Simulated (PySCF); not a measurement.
# M06-2X/cc-pV(T+d)Z run of SiHSeF3 (SMILES F[Si](F)(F)[SeH])

Aim: the vertical ionisation energy of SiHSeF3 at M06-2X/cc-pV(T+d)Z, from 2 runs. 

The calculation is run with PySCF 2.14.0.

## 1. The structure to begin with

The species is SiHSeF3 (6 atoms), meant as a singlet with charge 0. As SMILES, `F[Si](F)(F)[SeH]`. The shape comes from GFN2-xTB, which is rough for such elements, and wasn't checked as a minimum.

Bond lengths: F1–Si2 1.583 Å, Si2–F3 1.578 Å, Si2–F4 1.583 Å, Si2–Se5 2.208 Å, Se5–H6 1.443 Å. Angles: F1–Si2–F3 105.6°, F1–Si2–F4 103.2°, F1–Si2–Se5 115.5°, F3–Si2–F4 105.7°, F3–Si2–Se5 110.6°, F4–Si2–Se5 115.4°, Si2–Se5–H6 95.1°.

## 2. A single-point energy at M06-2X/cc-pV(T+d)Z

File run.py:

```python
from pyscf import gto, dft

system = gto.M(
    atom='''
F        0.201780      -0.409930       1.678620
Si       0.183830      -0.449690       0.095950
F       -0.114710      -1.950480      -0.287830
F        1.700060      -0.203710      -0.288180
Se      -1.269790       0.901590      -0.870600
H       -0.701170       2.112210      -0.327950
''',
    verbose=3,
    basis='cc-pv(t+d)z',
    spin=0,
    max_memory=1860,
)

mf = dft.RKS(system, xc='m06-2x')
mf.grids.level = 4
mf.conv_tol = 1e-10
mf.kernel()
if not mf.converged:
    mf = mf.newton().run(mf.mo_coeff, mf.mo_occ)

etot = mf.e_tot
print('Final energy', etot)
```

Run with:

```bash
$ OMP_NUM_THREADS=1 python run.py
```

The log of the run:

```text
converged SCF energy = -2991.50890802111
Final energy -2991.508908021114
```

Run time: 81 s. Hardware: 1 thread of Intel Xeon Platinum 8375C at 2.90GHz (Ice Lake), shared host; peak memory 1.8 GiB.

## 3. The doublet cation

File run.py:

```python
from pyscf import gto, dft

system = gto.M(
    atom=[
    ('F', (0.201780, -0.409930, 1.678620)),
    ('Si', (0.183830, -0.449690, 0.095950)),
    ('F', (-0.114710, -1.950480, -0.287830)),
    ('F', (1.700060, -0.203710, -0.288180)),
    ('Se', (-1.269790, 0.901590, -0.870600)),
    ('H', (-0.701170, 2.112210, -0.327950)),
],
    charge=1,
    spin=1,
    basis='cc-pv(t+d)z',
    max_memory=1860,
    verbose=3,
)

ks = dft.UKS(system)
ks.xc = 'm06-2x'
ks.conv_tol = 1e-10
ks.grids.level = 4
ks.kernel()
if not ks.converged:
    ks = ks.newton().run(ks.mo_coeff, ks.mo_occ)

etot = ks.e_tot
print('Final energy', etot)
```

Run with:

```bash
$ OMP_NUM_THREADS=1 python run.py
```

The log of the run:

```text
converged SCF energy = -2991.11707809007  <S^2> = 0.75519096  2S+1 = 2.0051842
Final energy -2991.1170780900657
```

Run time: 2 min. Hardware: 1 thread of Intel Xeon Platinum 8375C at 2.90GHz (Ice Lake), shared host; peak memory 1.9 GiB.

## 4. Results

At M06-2X/cc-pV(T+d)Z:

| quantity | value |
| --- | --- |
| singlet SiHSeF3: total energy | -2991.50891 Eh |
| singlet SiHSeF3: dipole moment | 2.27 D |
| singlet SiHSeF3: HOMO energy | -9.39 eV |
| singlet SiHSeF3: LUMO energy | 0.26 eV |
| singlet SiHSeF3: HOMO–LUMO gap | 9.64 eV |
| doublet cation: total energy | -2991.11708 Eh |
| doublet cation: HOMO energy (highest over α and β) | -18.36 eV |
| doublet cation: LUMO energy (lowest over α and β) | -11.88 eV |
| doublet cation: ⟨S²⟩ | 0.755 |
| vertical ionisation energy (to the doublet cation) | 10.662 eV |

The vertical ionisation energy comes to 10.66 eV (246 kcal/mol). −ε(HOMO) before ionisation, 9.39 eV, is 1.27 eV below this ionisation energy. Mulliken charges (singlet SiHSeF3) run from -0.27 on F4 to +0.85 on Si2.
